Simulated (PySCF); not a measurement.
# B2O2 (diboron dioxide) at 6 levels

We compute a comparison of 6 runs (HF/def2-SVP, B3LYP/6-31G*, PBE0/def2-SVP, TPSSh/def2-SVP, PBE0/def2-TZVP) of B2O2 (diboron dioxide). Input form: a Python script.

The calculation is run with PySCF 2.14.0.

## (1) The system as given

The species is B2O2 (4 atoms), meant as a singlet with charge 0. SMILES: `O=BB=O`. The coordinates come from a PBE0-D4/def2-TZVP relaxation.

Bond lengths: O1–B2 1.197 Å, B2–B3 1.640 Å, B3–O4 1.197 Å. Angles: O1–B2–B3 180.0°, B2–B3–O4 180.0°.

## (2) Energy and gradient at HF/def2-SVP (run 1)

Input file calc.py:

```python
import pyscf.grad
from pyscf import gto, scf

mol = gto.M(
    atom=[
    ('O', (-0.743090, 0.459760, 1.817650)),
    ('B', (-0.302300, 0.187070, 0.739120)),
    ('B', (0.302150, -0.186920, -0.739220)),
    ('O', (0.743230, -0.459920, -1.817550)),
],
    max_memory=1860,
    basis='def2-svp',
    verbose=3,
)

hf = scf.RHF(mol)
hf.conv_tol = 1e-10
hf.kernel()
if not hf.converged:
    hf = hf.newton().run(hf.mo_coeff, hf.mo_occ)

e_tot = hf.e_tot
print(f'total energy: {e_tot:.8f} hartree')
grad = hf.Gradients().kernel()
hf.analyze()
```

Run with:

```bash
OMP_NUM_THREADS=1 python calc.py
```

What it wrote:

```text
converged SCF energy = -199.028073067576
total energy: -199.02807307 hartree
--------------- RHF gradients ---------------
         x                y                z
0 O    -0.0135275788     0.0083679472     0.0331110912
1 B     0.0201313851    -0.0124552012    -0.0492628418
2 B    -0.0201458347     0.0124714132     0.0492475428
3 O     0.0135420285    -0.0083841592    -0.0330957922
----------------------------------------------
**** MO energy ****
MO #1   energy= -20.5935192399298  occ= 2
MO #2   energy= -20.5934671553018  occ= 2
MO #3   energy= -7.69122270515991  occ= 2
MO #4   energy= -7.69049856804205  occ= 2
MO #5   energy= -1.34443519425659  occ= 2
MO #6   energy= -1.34370658956446  occ= 2
MO #7   energy= -0.719206734557035 occ= 2
MO #8   energy= -0.661600999178115 occ= 2
MO #9   energy= -0.643333791164301 occ= 2
MO #10  energy= -0.563372669481214 occ= 2
MO #11  energy= -0.563372668892853 occ= 2
MO #12  energy= -0.541472016692386 occ= 2
MO #13  energy= -0.541472016163763 occ= 2
MO #14  energy= 0.0448011192447111 occ= 0
MO #15  energy= 0.044801120090036  occ= 0
MO #16  energy= 0.174889162527119  occ= 0
MO #17  energy= 0.183781783861249  occ= 0
MO #18  energy= 0.285263621285509  occ= 0
MO #19  energy= 0.285263642129793  occ= 0
MO #20  energy= 0.417013837869123  occ= 0
MO #21  energy= 0.41701383881791   occ= 0
MO #22  energy= 0.419924032671617  occ= 0
MO #23  energy= 0.433057371829388  occ= 0
MO #24  energy= 0.499791203751952  occ= 0
MO #25  energy= 0.499791215225619  occ= 0
MO #26  energy= 0.553161858834535  occ= 0
MO #27  energy= 0.875157091103302  occ= 0
MO #28  energy= 1.1030928708422    occ= 0
MO #29  energy= 1.10309287084221   occ= 0
MO #30  energy= 1.13768793340177   occ= 0
MO #31  energy= 1.14506023441743   occ= 0
MO #32  energy= 1.20731858821873   occ= 0
MO #33  energy= 1.20731863011133   occ= 0
MO #34  energy= 1.28466272371921   occ= 0
MO #35  energy= 1.2846627455785    occ= 0
MO #36  energy= 1.3086018378632    occ= 0
MO #37  energy= 1.3086018378632    occ= 0
MO #38  energy= 1.32837776013432   occ= 0
MO #39  energy= 1.37945499331282   occ= 0
MO #40  energy= 1.37945503327438   occ= 0
MO #41  energy= 1.593328092548     occ= 0
MO #42  energy= 1.71913298468828   occ= 0
MO #43  energy= 1.82216308246221   occ= 0
MO #44  energy= 1.8221631226917    occ= 0
MO #45  energy= 2.30123154310553   occ= 0
MO #46  energy= 2.89752322586068   occ= 0
MO #47  energy= 2.99946915242099   occ= 0
MO #48  energy= 2.999469152421     occ= 0
MO #49  energy= 3.01705613378578   occ= 0
MO #50  energy= 3.01705613378578   occ= 0
MO #51  energy= 3.36621517453817   occ= 0
MO #52  energy= 3.36621518767435   occ= 0
MO #53  energy= 3.65818692520477   occ= 0
MO #54  energy= 3.6581869311774    occ= 0
MO #55  energy= 3.91653496524611   occ= 0
MO #56  energy= 3.99739628256355   occ= 0
 ** Mulliken atomic charges  **
charge of    0O =     -0.37608
charge of    1B =      0.37608
charge of    2B =      0.37608
charge of    3O =     -0.37608
Dipole moment(X, Y, Z, Debye): -0.00075,  0.00081, -0.00053
```

It took 1.2 s on 1 thread of Arm Neoverse V2, shared host; peak memory 0.13 GiB.

## (3) Energy and gradient at B3LYP/6-31G(d) (spherical functions) (run 2)

Input file input.xyz:

```xyz
4
B2O2
O     -0.743090     0.459760     1.817650
B     -0.302300     0.187070     0.739120
B      0.302150    -0.186920    -0.739220
O      0.743230    -0.459920    -1.817550
```

Input file calc.py:

```python
import pyscf.grad
from pyscf import gto, dft

mol = gto.M(
    atom='input.xyz',
    verbose=3,
    spin=0,
    basis='6-31g*',
    max_memory=1860,
)

calc0 = dft.RKS(mol, xc='b3lyp')
calc0.conv_tol = 1e-10
calc0.grids.level = 5
calc0.kernel()
if not calc0.converged:
    calc0 = calc0.newton().run(calc0.mo_coeff, calc0.mo_occ)

e_final = calc0.e_tot
print('Final energy', e_final)
grad = calc0.Gradients().kernel()
calc0.analyze()
```

Run with:

```bash
OMP_NUM_THREADS=1 python calc.py
```

What it wrote:

```text
converged SCF energy = -200.235391529365
Final energy -200.2353915293652
--------------- RKS gradients ---------------
         x                y                z
0 O     0.0054648931    -0.0033787509    -0.0133511701
1 B    -0.0056302511     0.0034828237     0.0137657903
2 B     0.0056293467    -0.0034810151    -0.0137722799
3 O    -0.0054639903     0.0033769162     0.0133576211
----------------------------------------------
**** MO energy ****
MO #1   energy= -19.1859294897331  occ= 2
MO #2   energy= -19.1859048327858  occ= 2
MO #3   energy= -6.81793725752661  occ= 2
MO #4   energy= -6.81759621724705  occ= 2
MO #5   energy= -1.02026105242156  occ= 2
MO #6   energy= -1.0199927926487   occ= 2
MO #7   energy= -0.530786436275604 occ= 2
MO #8   energy= -0.448908891973215 occ= 2
MO #9   energy= -0.435746259088875 occ= 2
MO #10  energy= -0.40183043871525  occ= 2
MO #11  energy= -0.401830437027698 occ= 2
MO #12  energy= -0.380765366414177 occ= 2
MO #13  energy= -0.380765365350809 occ= 2
MO #14  energy= -0.0807540654287088 occ= 0
MO #15  energy= -0.080754064436805 occ= 0
MO #16  energy= 0.0601329604002232 occ= 0
MO #17  energy= 0.129056445006037  occ= 0
MO #18  energy= 0.129056487605598  occ= 0
MO #19  energy= 0.165498880356574  occ= 0
MO #20  energy= 0.315002104374404  occ= 0
MO #21  energy= 0.374540367498589  occ= 0
MO #22  energy= 0.374540388106027  occ= 0
MO #23  energy= 0.446365045653541  occ= 0
MO #24  energy= 0.451361056739279  occ= 0
MO #25  energy= 0.451361079754705  occ= 0
MO #26  energy= 0.761628796706602  occ= 0
MO #27  energy= 0.791725046215199  occ= 0
MO #28  energy= 0.877845829257291  occ= 0
MO #29  energy= 0.88814406243256   occ= 0
MO #30  energy= 0.946369082006531  occ= 0
MO #31  energy= 0.946369102836598  occ= 0
MO #32  energy= 1.06989192050144   occ= 0
MO #33  energy= 1.0698920996493    occ= 0
MO #34  energy= 1.08974781873157   occ= 0
MO #35  energy= 1.11517934869328   occ= 0
MO #36  energy= 1.11517935935671   occ= 0
MO #37  energy= 1.12332138786664   occ= 0
MO #38  energy= 1.12332143129744   occ= 0
MO #39  energy= 1.26415606804657   occ= 0
MO #40  energy= 1.26415607825666   occ= 0
MO #41  energy= 1.58735124092943   occ= 0
MO #42  energy= 1.58735128937146   occ= 0
MO #43  energy= 1.623512887419     occ= 0
MO #44  energy= 1.70286274548267   occ= 0
MO #45  energy= 1.84613437702933   occ= 0
MO #46  energy= 1.84613437890936   occ= 0
MO #47  energy= 1.88690967336397   occ= 0
MO #48  energy= 1.88690967401166   occ= 0
MO #49  energy= 2.15136060731333   occ= 0
MO #50  energy= 2.29768572080074   occ= 0
MO #51  energy= 2.29768576429499   occ= 0
MO #52  energy= 2.7043829018065    occ= 0
MO #53  energy= 2.70438296535075   occ= 0
MO #54  energy= 2.72102908650319   occ= 0
MO #55  energy= 3.05758975490339   occ= 0
MO #56  energy= 3.18420069220463   occ= 0
 ** Mulliken atomic charges  **
charge of    0O =     -0.27264
charge of    1B =      0.27264
charge of    2B =      0.27264
charge of    3O =     -0.27264
Dipole moment(X, Y, Z, Debye): -0.00056,  0.00060, -0.00039
```

It took 8.1 s on 1 thread of Arm Neoverse V2, shared host; peak memory 0.57 GiB.

Runs 3 to 5 aren't shown in full; the table further down has their settings and results.

## (4) Energy and gradient at PBE0/def2-TZVP (run 6)

Input file run.py:

```python
from pyscf import gto, dft

mol = gto.Mole()
mol.atom = [
    ('O', (-0.743090, 0.459760, 1.817650)),
    ('B', (-0.302300, 0.187070, 0.739120)),
    ('B', (0.302150, -0.186920, -0.739220)),
    ('O', (0.743230, -0.459920, -1.817550)),
]
mol.basis = 'def2-tzvp'
mol.charge = 0
mol.max_memory = 1860
mol.spin = 0
mol.verbose = 4
mol.build()

ks = dft.RKS(mol, xc='pbe0')
ks.conv_tol = 1e-10
ks.grids.level = 5
ks.kernel()
if not ks.converged:
    ks = ks.newton().run(ks.mo_coeff, ks.mo_occ)

e_tot = ks.e_tot
print('E(%s) = %.9f' % ('PBE0', e_tot))
grad = ks.nuc_grad_method().kernel()
ks.analyze()
```

Run with:

```bash
OMP_NUM_THREADS=1 python run.py
```

What it wrote:

```text
PySCF version 2.14.0

[INPUT] num. atoms = 4
[INPUT] num. electrons = 26
[INPUT] charge = 0
[INPUT] spin (= nelec alpha-beta = 2S) = 0
[INPUT] symmetry False subgroup None
[INPUT] Mole.unit = angstrom
[INPUT] Symbol           X                Y                Z      unit          X                Y                Z       unit  Magmom
[INPUT]  1 O     -0.743090000000   0.459760000000   1.817650000000 AA   -1.404236585903   0.868820483030   3.434860690316 Bohr   0.0
[INPUT]  2 B     -0.302300000000   0.187070000000   0.739120000000 AA   -0.571264207456   0.353511066122   1.396734373189 Bohr   0.0
[INPUT]  3 B      0.302150000000  -0.186920000000  -0.739220000000 AA    0.570980748537  -0.353227607204  -1.396923345801 Bohr   0.0
[INPUT]  4 O      0.743230000000  -0.459920000000  -1.817550000000 AA    1.404501147560  -0.869122839210  -3.434671717703 Bohr   0.0

nuclear repulsion = 66.762222962541
number of shells = 44
number of NR pGTOs = 184
number of NR cGTOs = 124
basis = def2-tzvp
ecp = {}

[... 77 lines left out ...]
MO #4   energy= -6.85375531476851  occ= 2
[... 11 lines left out ...]
MO #16  energy= 0.0322173699109773 occ= 0
[... 11 lines left out ...]
MO #28  energy= 0.313613889423937  occ= 0
[... 11 lines left out ...]
MO #40  energy= 0.685210626993349  occ= 0
[... 11 lines left out ...]
MO #52  energy= 1.27973525020686   occ= 0
[... 11 lines left out ...]
MO #64  energy= 1.70786976705727   occ= 0
[... 11 lines left out ...]
MO #76  energy= 2.15793022184655   occ= 0
[... 11 lines left out ...]
MO #88  energy= 3.00467247446456   occ= 0
[... 11 lines left out ...]
MO #100 energy= 5.14060133484768   occ= 0
[... 11 lines left out ...]
MO #112 energy= 6.32101704898198   occ= 0
[... 11 lines left out ...]
MO #124 energy= 43.76727944873     occ= 0
[... 92 lines left out ...]
pop of  2 B 4f+1          0.00174
pop of  2 B 4f+2          0.00037
pop of  2 B 4f+3          0.00003
pop of  3 O 1s            1.99996
pop of  3 O 2s            1.62147
pop of  3 O 3s            0.00565
pop of  3 O 4s            0.00079
pop of  3 O 5s            0.00001
pop of  3 O 2px           1.50480
pop of  3 O 2py           1.48415
pop of  3 O 2pz           1.67141
pop of  3 O 3px           0.00096
pop of  3 O 3py           0.00102
pop of  3 O 3pz           0.00048
pop of  3 O 4px           0.00017
pop of  3 O 4py           0.00016
pop of  3 O 4pz           0.00027
pop of  3 O 3dxy          0.00070
pop of  3 O 3dyz          0.00342
pop of  3 O 3dz^2         0.00677
pop of  3 O 3dxz          0.00499
pop of  3 O 3dx2-y2       0.00060
pop of  3 O 4dxy          0.00004
pop of  3 O 4dyz          0.00019
pop of  3 O 4dz^2         0.00051
pop of  3 O 4dxz          0.00035
pop of  3 O 4dx2-y2       0.00002
pop of  3 O 4f-3          0.00001
pop of  3 O 4f-2          0.00013
pop of  3 O 4f-1          0.00025
pop of  3 O 4f+0          0.00033
pop of  3 O 4f+1          0.00047
pop of  3 O 4f+2          0.00008
pop of  3 O 4f+3          0.00001
 ** Mulliken atomic charges  **
charge of    0O =     -0.31017
charge of    1B =      0.31017
charge of    2B =      0.31017
charge of    3O =     -0.31017
Dipole moment(X, Y, Z, Debye): -0.00062,  0.00066, -0.00043
```

It took 29 s on 1 thread of Arm Neoverse V2, shared host; peak memory 1.3 GiB.

## (5) The series

```csv
run,level,integration grid,Cartesian functions,energy (Eh),dipole moment (D),HOMO energy (eV),LUMO energy (eV),wall time
1,HF/def2-SVP,–,no,-199.028073,0.00,-14.73,1.22,1.2 s
2,B3LYP/6-31G* (spherical functions),5,no,-200.235392,0.00,-10.36,-2.20,8.1 s
3,PBE0/def2-SVP,5,no,-199.851760,0.00,-10.95,-2.25,7.5 s
4,TPSSh/def2-SVP,5,no,-200.088669,0.00,-10.04,-2.63,14 s
5,B3LYP/6-31G* (Cartesian functions),5,yes,-200.238280,0.00,-10.36,-2.20,8.7 s
6,PBE0/def2-TZVP,5,no,-200.079873,0.00,-10.99,-2.44,29 s
```

## (6) What came out

| quantity | value |
| --- | --- |
| run 6: total energy | -200.07987 Eh |
| run 6: dipole moment | 0.00 D |
| run 6: HOMO energy | -10.99 eV |
| run 6: LUMO energy | -2.44 eV |
| run 6: HOMO–LUMO gap | 8.55 eV |
| run 6: largest force on an atom | 0.005 eV/Å |

In words: The HOMO–LUMO gap runs from 7.41 eV (TPSSh/def2-SVP) to 15.95 eV (HF/def2-SVP). Exact exchange widens orbital gaps. Totals of different functionals can't be ranked against each other. All runs together took 69 s, the longest 29 s.
